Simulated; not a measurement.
# Na3TlCl4: further runs on a relaxed guess

The task, for Na3TlCl4: see whether it has a gap, which orbitals make up the states near it and how charge is shared, tighten the relaxation, test it by its phonons and locate the band edges and the effective masses.

Program: an electronic-structure code. Level of theory: DFT PBE, scalar-relativistic, plane waves, PAW. These are calculated values, not measurements.

### Step 1. The system as given

Symmetry: Fmm2, No. 42, orthorhombic system. The conventional cell has a = 8.558 Å, b = 11.782 Å, c = 8.556 Å, α = 90.00°, β = 90.00°, γ = 90.00°. Around Na (site symmetry mm2) lie 6 Cl at 2.72 to 3.03 Å. Around Na (site symmetry 2) lie 6 Cl at 2.95 to 3.04 Å. Tl (site symmetry mm2) has 6 Cl at 3.03 to 3.17 Å as nearest neighbours. Cl (site symmetry m) has 5 Na at 2.72 to 3.04 Å and 1 Tl at 3.17 Å as nearest neighbours. Cl (site symmetry m) has 4 Na at 2.95 to 3.03 Å and 2 Tl at 3.03 Å as nearest neighbours.

Structure file:

```
Na Tl Cl
1.0
     0.00000    5.89105    4.27790
     4.27900    0.00000    4.27790
     4.27900    5.89105    0.00000
Na Tl Cl
3 1 4
Cartesian
  4.2790 5.8910 1.0743
  6.4185 8.8366 7.4910
  2.1395 2.9455 3.2131
  4.2790 5.8910 5.3510
  4.2790 9.0583 5.3580
  4.2790 2.7238 5.3580
  2.1365 5.8910 3.2149
  6.4215 5.8910 3.2149
```

The cell was relaxed beforehand at this level, from a generated guess; it needn't be the stable form of this composition. At a tolerance of 0.02 Å it has space group I4/mmm (No. 139); it has 26.96 Å³/atom, an uncorrected energy of -1.60 eV/atom over the elements.

### Step 2. Static run: bands, density of states and charges

Contents of input.yaml:

```yaml
crystal:
  lattice:
    - [0.0, 5.8910477126, 4.2778964159]
    - [4.278998834, 0.0, 4.2778964159]
    - [4.278998834, 5.8910477126, 0.0]
  atoms:
    - { symbol: Na, position: [0.1255696358, 0.1255696358, 0.8744303642] }
    - { symbol: Na, position: [0.8755424468, 0.8755424468, 0.6244575532] }
    - { symbol: Na, position: [0.3755424468, 0.3755424468, 0.1244575532] }
    - { symbol: Tl, position: [0.625428102, 0.625428102, 0.374571898] }
    - { symbol: Cl, position: [0.8950587852, 0.3574188558, 0.6425811442] }
    - { symbol: Cl, position: [0.3574188558, 0.8950587852, 0.1049412148] }
    - { symbol: Cl, position: [0.6261095958, 0.125415997, 0.3738904042] }
    - { symbol: Cl, position: [0.125415997, 0.6261095958, 0.874584003] }
basis:
  ecutwfc: 420
kpoints:
  mp_grid: { grid: [4, 4, 4] }
  band_path:
    path:
      - [[0.0, 0.0, 0.0], [-0.5, 0.0, -0.5], [-0.5, 0.36823055, -0.13176945]]
      - [[-0.5, -0.36823055, 0.13176945], [-0.5, -0.5, 0.0], [-0.74975575, -0.5, -0.24975575]]
      - [[-0.25024425, 0.5, 0.24975575], [0.0, 0.5, 0.5], [-0.13195917, 0.36804083, 0.5]]
      - [[-0.86804083, -0.36804083, -0.5], [-0.5, 0.0, -0.5]]
    npoints: 14
hamiltonian:
  xc: pbe
scf:
  occupations: { method: gaussian, width: 0.02 }
  n_extra_bands: 20
output:
  forces: true
  stress: true
  eigenvalues: true
  populations: true
  dos: { projected: true, de: 0.02, nscf_kmesh: { grid: [6, 6, 6] } }
  bader: true
  write_density: true
  write_potential: true
  elf: true
  volumetric_format: npy
```

Launch:

```bash
$ dft run input.yaml --threads 1 --pin off --max-ram 2048MiB --backend cpu --events-out ev --progress --plain --runs-dir out
```

Output:

```text
Warning: RAYON_NUM_THREADS=1 ignored (pool sized by the plan → 1); use --threads N
scf.n_extra_bands = 20 over 34 filled bands (N_el = 68.0): the run solves 54 bands
Engine: dft, aarch64-unknown-linux-gnu
Pseudopotentials: kind: paw
Pseudopotential: Na, paw, valence charge 9, recommended cutoff 420 eV (normal), Na.paw
Pseudopotential: Tl, paw, valence charge 13, recommended cutoff 420 eV (normal), Tl.paw
Pseudopotential: Cl, paw, valence charge 7, recommended cutoff 420 eV (normal), Cl.paw
Functional definition: PBE
  parameter kappa = 0.804
  parameter beta = 0.06672455060314922
  exchange = pbe_x(kappa = kappa, mu = beta*pi^2/3)
  correlation = pbe_c(beta = beta)
Crystal: 8 atoms, lattice volume = 215.673 Å³
Basis set: ecut = 420 eV, 4231 PW (Γ), exchange–correlation on 100×90×100 points (8 copies of the dense FFT grid, shifted against one another)
Bands: 54, of which v1, the nominal top of the filled ones, is band 34 counted from 1 (33 counted from 0)
Symmetry: 4 space group operations
Space group: Fmm2 (ITA 42), of the structure as read, at distance tolerance 6.0e-5 Å
k-points: 18 of 64 (time reversal used)
Non-local potential: Na, projectors of the file, l = 0: 3, l = 1: 2, l = 2: 1
Non-local potential: Tl, projectors of the file, l = 0: 2, l = 1: 2, l = 2: 2, l = 3: 1
Non-local potential: Cl, projectors of the file, l = 0: 2, l = 1: 2, l = 2: 2
PAW form: soft (Blöchl's): semilocal exchange-correlation on the pseudo side does not see the compensation charge
PAW one-centre angular grid: Na, 110 points (default); XC on 64 Gauss nodes
PAW one-centre angular grid: Tl, 590 points (default); XC on 64 Gauss nodes
PAW one-centre angular grid: Cl, 110 points (default); XC on 64 Gauss nodes
Initial density: superposition of atomic densities (neutral atoms: chi_scale 0, normalization atom), corrected by the library's trained network
Initial wavefunctions: pseudopotential atomic-orbital guess
Functional: x = pbe(κ = 0.804, μ = 0.2195149727645171), c = pbe(β = 0.06672455060314922)
SCF iter   1: F=—  HF=-20233.995198 eV  |F-HF|=—  |Δ(HF+E_count)|=         —  Δρ=9.56e-4  dr2=8.60e-3  ethr=1.77e-3  ⟨swp⟩=6.3  Hψ=3964  notcnv=0  defer=112
preconditioner: auto → Resta (q_TF=auto, 2.251 Å⁻¹)  ε∞=2.4  [insulator: Δε(μ)=3.239 eV  Ē_g=14.187 eV  σ=0.020 eV  W_gap=1.00  n_scr=36 (ndim 8)  ℏωp=16.8 eV  f_vac=0.070  D(μ)=0.00/eV (n_scr^D=0)  ε∞_Penn≈2.4]
SCF iter   2: F=—  HF=-20233.990595 eV  |F-HF|=—  |Δ(HF+E_count)|=   4.60e-3  Δρ=5.13e-4  dr2=1.94e-3  ethr=1.26e-5  ⟨swp⟩=2.9  Hψ=1798  notcnv=0  defer=231
SCF iter   3: F=—  HF=-20233.989892 eV  |F-HF|=—  |Δ(HF+E_count)|=   7.03e-4  Δρ=2.14e-4  dr2=2.21e-4  ethr=2.85e-6  ⟨swp⟩=2.8  Hψ=1315  notcnv=0  defer=231
SCF iter   4: F=—  HF=-20233.989815 eV  |F-HF|=—  |Δ(HF+E_count)|=   7.75e-5  Δρ=5.73e-5  dr2=1.37e-5  ethr=3.25e-7  ⟨swp⟩=2.1  Hψ=1272  notcnv=0  defer=231
SCF iter   5: F=—  HF=-20233.989775 eV  |F-HF|=—  |Δ(HF+E_count)|=   4.02e-5  Δρ=1.93e-5  dr2=8.82e-7  ethr=2.02e-8  ⟨swp⟩=2.0  Hψ=1205  notcnv=0  defer=231
SCF iter   6: F=-20233.989775 eV  HF=-20233.989775 eV  |F-HF|=1.21e-8  |Δ(HF+E_count)|=   6.83e-7  Δρ=5.33e-6  dr2=5.16e-8  ethr=1.47e-10  ⟨swp⟩=17.2  Hψ=7809  notcnv=0
SCF 1 converged in 6 iterations: F = -20233.989775 eV  dr2 = 5.16e-8
NSCF: frozen V_eff on 102 k-points
NSCF: frozen V_eff on 46 k-points
SCF converged after 6 iterations
Free energy (F): -20233.989775 eV
Harris-Foulkes:  -20233.989775 eV  (|F-HF|=1.21e-8)
Internal energy: -20233.989775 eV  (E = F + TS)
E sigma→0 (E₀):  -20233.989775 eV
Fermi energy:    4.583808 eV
--- Per-component energies (eV) ---
  E_band       = -807.832811
  E_kinetic    = 1339.652894
  E_local      = -6101.199110  (includes V_loc(G=0)·N_el)
  E_nonlocal   = 776.662219
  E_hartree    = 2168.246222
  E_xc         = -778.989579
  E_vxc        = -783.557003  (∫ρ·V_xc dr)
  E_paw        = -13588.332429  (= ΣΔE_a)
  E_vpaw       = -375.890511  (= ΣTr[D̂ρ^β])
  E_aug_tail   = 0.000305  (compensation charges beyond the density's cutoff)
  E_ewald      = -4050.030298
  E_smearing   = -0.000000  (= −TS)
  E_closure    = 0.000000  (closes the sum)
  Σ components = -20233.989775   (vs F -20233.989775, Δ=0.00e0)
--- Forces (eV/Å), atoms counted from 1 ---
  atom   1  Na    -0.00000000     0.00000000    -0.00003720
  atom   2  Na     0.00000000     0.00000000     0.00087485
  atom   3  Na    -0.00000000    -0.00000000     0.00087485
  atom   4  Tl    -0.00000000    -0.00000000     0.00081465
  atom   5  Cl    -0.00000000     0.00284443    -0.00119099
  atom   6  Cl     0.00000000    -0.00284443    -0.00119099
  atom   7  Cl     0.00027228    -0.00000000    -0.00007210
  atom   8  Cl    -0.00027228    -0.00000000    -0.00007210
  max |Σ_I F_I| component: 9.78e-7 eV/Å
--- Stress (GPa, compression-positive) ---
       -0.018072      -0.000000       0.000000
       -0.000000      -0.003145       0.000000
        0.000000       0.000000      -0.014350
  P = ⅓ Tr σ = -0.0119 GPa (-0.119 kbar)
--- Band table (eV; the first three rows and the last of 18) ---
  k-point 0: bands = ["-48.4600", "-48.4598", "-48.0812", "-20.3750", "-20.3750", "-20.3712", "-20.3711", "-20.3675", "-20.3674", "-20.0039", "-20.0039", "-19.9870", "-11.4877", "-11.2688", "-11.2250", "-11.1984", "-6.9360", "-6.9360", "-6.9125", "-6.9057", "-6.8205", "-1.2838", "-0.4985", "-0.3432", "-0.3429", "0.0672", "0.0674", "0.2808", "0.3200", "0.3211", "0.8265", "0.8935", "0.8941", "0.9463", "6.1719", "7.8201", "8.6238", "8.7872", "8.7892", "8.9808", "9.0182", "10.0314", "10.0327", "11.3266", "11.6964", "11.6991", "11.8883", "11.9291", "12.2157", "12.2167", "13.5988", "13.9140", "14.2912", "14.2922"]
  k-point 1: bands = ["-48.4600", "-48.4599", "-48.0812", "-20.3747", "-20.3745", "-20.3720", "-20.3717", "-20.3675", "-20.3674", "-20.0042", "-20.0039", "-19.9870", "-11.4372", "-11.2766", "-11.2284", "-11.2090", "-6.9379", "-6.9358", "-6.9308", "-6.9143", "-6.8583", "-1.8247", "-0.3962", "-0.3134", "-0.1289", "0.1480", "0.1998", "0.2738", "0.4024", "0.4497", "0.5387", "0.8193", "0.8200", "1.5438", "6.5516", "7.5531", "7.9948", "8.5203", "8.9583", "9.0526", "9.6152", "9.8818", "9.9167", "10.8463", "10.9486", "11.7567", "11.7775", "11.9295", "12.2758", "12.7056", "12.8548", "13.3501", "13.7908", "13.8256"]
  k-point 2: bands = ["-48.4599", "-48.4599", "-48.0812", "-20.3737", "-20.3736", "-20.3731", "-20.3731", "-20.3675", "-20.3675", "-20.0045", "-20.0039", "-19.9870", "-11.3388", "-11.3310", "-11.2413", "-11.2110", "-6.9785", "-6.9396", "-6.9356", "-6.9162", "-6.8740", "-2.1050", "-0.3430", "-0.2473", "-0.0839", "-0.0196", "0.0600", "0.4144", "0.4360", "0.5802", "0.6906", "0.6920", "0.7472", "2.2499", "6.5424", "7.1239", "8.1491", "8.4349", "8.7521", "9.4994", "9.5687", "9.7460", "10.2961", "10.2995", "10.4729", "11.0172", "11.6555", "11.8520", "12.0812", "12.6819", "13.1761", "13.4974", "13.7365", "14.3086"]
  k-point 17: bands = ["-48.4599", "-48.4599", "-48.0812", "-20.3768", "-20.3768", "-20.3705", "-20.3705", "-20.3679", "-20.3670", "-20.0046", "-20.0045", "-19.9870", "-11.2852", "-11.2754", "-11.2620", "-11.2363", "-7.0008", "-6.9671", "-6.9404", "-6.9390", "-6.9203", "-2.6888", "-0.5237", "-0.3112", "-0.1482", "0.1293", "0.2643", "0.6818", "0.7232", "0.7354", "0.7493", "0.8040", "0.8765", "2.9956", "6.2354", "6.5699", "6.5726", "8.7700", "9.0766", "9.2551", "10.0012", "10.0029", "10.3013", "10.4214", "10.5271", "11.1381", "11.1680", "11.4739", "11.9041", "13.1990", "13.2373", "13.4884", "14.5053", "14.7955"]
--- Löwdin populations: 8 sites ---
  site symbol       q [e]
     0     Na      8.2838
     1     Na      8.2713
     2     Na      8.2713
     3     Tl     12.8159
     4     Cl      7.6058
     5     Cl      7.6058
     6     Cl      7.5055
     7     Cl      7.5055
  spilling = 0.001991 (of n_electrons = 68.000000)
--- Bader charges: 8 sites ---
  site symbol  charge [e]  shift [e]
     0     Na      0.8767     0.0002
     1     Na      0.8877     0.0000
     2     Na      0.8878     0.0000
     3     Tl      0.6692     0.0000
     4     Cl     -0.8540     0.0001
     5     Cl     -0.8540     0.0001
     6     Cl     -0.8067     0.0000
     7     Cl     -0.8067     0.0000
  estimated error of the sums over rays = 3.9e-4 e
```

Wall time 4.9 min (1 thread of Arm Neoverse N1, shared host); peak memory 0.9 GiB.

Site by site:

```tsv
atom	Löwdin electrons	Bader charge (e)	Bader volume (Å³)
Na1	8.28	+0.88	10.3
Na2	8.27	+0.89	11.1
Na3	8.27	+0.89	11.1
Tl4	12.82	+0.67	30.2
Cl5	7.61	-0.85	40.0
Cl6	7.61	-0.85	40.0
Cl7	7.51	-0.81	36.6
Cl8	7.51	-0.81	36.6
```

bands.tsv at the labelled points (eV, zero at the valence-band top; the bands nearest the gap):

```
point  band 31  band 32  band 33  band 34  band 35  band 36  band 37  band 38
    Γ    -2.17    -2.10    -2.10    -2.05     3.18     4.82     5.63     5.79
    Y    -2.35    -2.35    -2.35    -2.01     3.74     4.85     4.89     5.63
   C0    -2.26    -2.25    -2.20    -0.41     3.64     3.65     3.94     5.86
   A0    -2.26    -2.25    -2.20    -0.41     3.64     3.65     3.94     5.86
    Z    -2.25    -2.19    -2.12     0.00     3.24     3.57     3.58     5.77
   B0    -2.26    -2.26    -2.12     0.00     3.40     3.40     3.60     5.40
   D0    -2.26    -2.26    -2.12     0.00     3.40     3.40     3.60     5.40
    T    -2.25    -2.19    -2.12     0.00     3.24     3.57     3.58     5.78
   G0    -2.26    -2.25    -2.20    -0.42     3.64     3.65     3.94     5.86
   H0    -2.26    -2.25    -2.20    -0.42     3.64     3.65     3.94     5.86
    Y    -2.35    -2.35    -2.35    -2.01     3.74     4.85     4.89     5.63
```

Highest filled and lowest empty level along the path:

```
distance (1/Å)  highest filled (eV)  lowest empty (eV)
          0.00                -2.05               3.18
          0.15                -1.87               3.21
          0.30                -1.83               3.37
          0.46                -1.98               3.67
          0.61                -1.97               3.76
          0.77                -1.64               3.81
          0.92                -1.05               3.77
          1.07                -0.41               3.64
          1.12                -0.27               3.50
          1.17                -0.12               3.35
          1.23                -0.02               3.26
          1.29                 0.00               3.24
          1.36                 0.00               3.26
          1.44                 0.00               3.32
          1.51                 0.00               3.39
          1.57                 0.00               3.37
          1.65                 0.00               3.30
          1.72                 0.00               3.25
          1.80                 0.00               3.24
          1.86                -0.04               3.28
          1.91                -0.15               3.38
          1.97                -0.32               3.55
          2.03                -0.56               3.68
          2.19                -1.21               3.79
          2.34                -1.75               3.80
          2.50                -2.00               3.75
```

States per cell in windows of 1 eV, from dos.tsv and pdos.tsv (zero at the valence-band top):

| from | to | total | Na 3s | Tl 6s | Tl 6p | Cl 3p |
| --- | --- | --- | --- | --- | --- | --- |
| -5 | -4 | 0.59 | 0.01 | 0.36 | 0.01 | 0.20 |
| -4 | -3 | 5.95 | 0.41 | 0.01 | 0.36 | 5.10 |
| -3 | -2 | 16.05 | 0.11 | 0.03 | 0.22 | 15.52 |
| -2 | -1 | 0.89 | 0.01 | 0.27 | 0.03 | 0.57 |
| -1 | 0 | 1.11 | 0.00 | 0.40 | 0.04 | 0.65 |
| 0 | 1 | 0.00 | 0.00 | 0.00 | 0.00 | 0.00 |
| 1 | 2 | 0.00 | 0.00 | 0.00 | 0.00 | 0.00 |
| 2 | 3 | 0.00 | 0.00 | 0.00 | 0.00 | 0.00 |
| 3 | 4 | 2.74 | 0.56 | 0.03 | 1.58 | 0.24 |
| 4 | 5 | 2.65 | 0.49 | 0.02 | 1.60 | 0.26 |
| 5 | 6 | 4.05 | 1.67 | 0.01 | 1.28 | 0.35 |
| 6 | 7 | 6.70 | 1.80 | 0.00 | 0.34 | 0.28 |
| 7 | 8 | 5.57 | 0.31 | 0.00 | 0.03 | 0.08 |
| 8 | 9 | 6.79 | 0.07 | 0.00 | 0.05 | 0.03 |

Below -5 eV lie 43 or so more states.

Axes a, b and c in the maps are those of this run's conventional cell (a, b, c = 8.558, 11.782, 8.556 Å).

Density in a lattice plane of the grid's cell (edges 8.56 and 8.56 Å, at 0.000 of the third edge), which holds Na and Tl and Cl.

Values in e/Å³, 12 rows by 12 columns:
```
 0.02  0.10  1.10  1.24  1.09  0.12  0.05  0.12  1.08  1.24  1.11  0.10
 0.05  0.12  1.08  1.29  1.07  0.10  0.02  0.10  1.07  1.30  1.08  0.12
 0.52  0.24  0.22  0.41  0.19  0.05  0.06  0.05  0.19  0.41  0.22  0.24
 5.81  1.58  0.12  0.04  0.03  0.51 11.03  0.49  0.03  0.04  0.12  1.58
 5.72  1.57  0.12  0.04  0.03  0.48 10.62  0.48  0.03  0.04  0.12  1.57
 0.50  0.24  0.23  0.43  0.20  0.05  0.05  0.05  0.20  0.43  0.23  0.24
 0.05  0.12  1.08  1.24  1.11  0.10  0.02  0.10  1.10  1.24  1.09  0.12
 0.02  0.10  1.07  1.30  1.08  0.12  0.05  0.12  1.08  1.29  1.07  0.10
 0.06  0.05  0.19  0.41  0.22  0.24  0.52  0.24  0.22  0.41  0.19  0.05
11.03  0.49  0.03  0.04  0.12  1.58  5.81  1.58  0.12  0.04  0.03  0.51
10.62  0.48  0.03  0.04  0.12  1.57  5.72  1.57  0.12  0.04  0.03  0.48
 0.05  0.05  0.20  0.43  0.23  0.24  0.50  0.24  0.23  0.43  0.20  0.05
```
Columns run along the first of these edges and rows up along the second, over one cell in 12 and 12 even steps from the bottom left corner. Atoms in the plane (fractional): Na at (0.00, 0.13), Na at (0.50, 0.63), Tl at (0.00, 0.63), Tl at (0.50, 0.13), Cl at (0.25, 0.88), Cl at (0.75, 0.38), Cl at (0.25, 0.38), Cl at (0.75, 0.88).

ELF in the same plane.

Values, 12 rows by 12 columns:
```
0.01 0.52 0.87 0.60 0.86 0.26 0.06 0.26 0.86 0.60 0.87 0.52
0.06 0.26 0.86 0.62 0.87 0.51 0.01 0.51 0.87 0.62 0.86 0.26
0.41 0.22 0.38 0.81 0.73 0.03 0.03 0.03 0.73 0.81 0.38 0.22
0.04 0.40 0.18 0.08 0.03 0.38 0.48 0.37 0.03 0.08 0.18 0.40
0.04 0.41 0.17 0.09 0.04 0.37 0.49 0.37 0.04 0.09 0.17 0.40
0.40 0.22 0.39 0.81 0.74 0.03 0.03 0.03 0.74 0.81 0.39 0.22
0.06 0.26 0.86 0.60 0.87 0.52 0.01 0.52 0.87 0.60 0.86 0.26
0.01 0.51 0.87 0.62 0.86 0.26 0.06 0.26 0.86 0.62 0.87 0.51
0.03 0.03 0.73 0.81 0.38 0.22 0.41 0.22 0.38 0.81 0.73 0.03
0.48 0.37 0.03 0.08 0.18 0.40 0.04 0.40 0.18 0.08 0.03 0.38
0.49 0.37 0.04 0.09 0.17 0.40 0.04 0.41 0.17 0.09 0.04 0.37
0.03 0.03 0.74 0.81 0.39 0.22 0.40 0.22 0.39 0.81 0.74 0.03
```
Columns run along the first of these edges and rows up along the second, over one cell in 12 and 12 even steps from the bottom left corner. Atoms in the plane (fractional): Na at (0.00, 0.13), Na at (0.50, 0.63), Tl at (0.00, 0.63), Tl at (0.50, 0.13), Cl at (0.25, 0.88), Cl at (0.75, 0.38), Cl at (0.25, 0.38), Cl at (0.75, 0.88).

Both are smooth fields of the valence electrons: close to the nuclei they are not physical.

Maxima of ELF outside the ion cores: 0.88 in the shell around Cl, 0.9 Å from Cl.

[end of part 1 of 3]
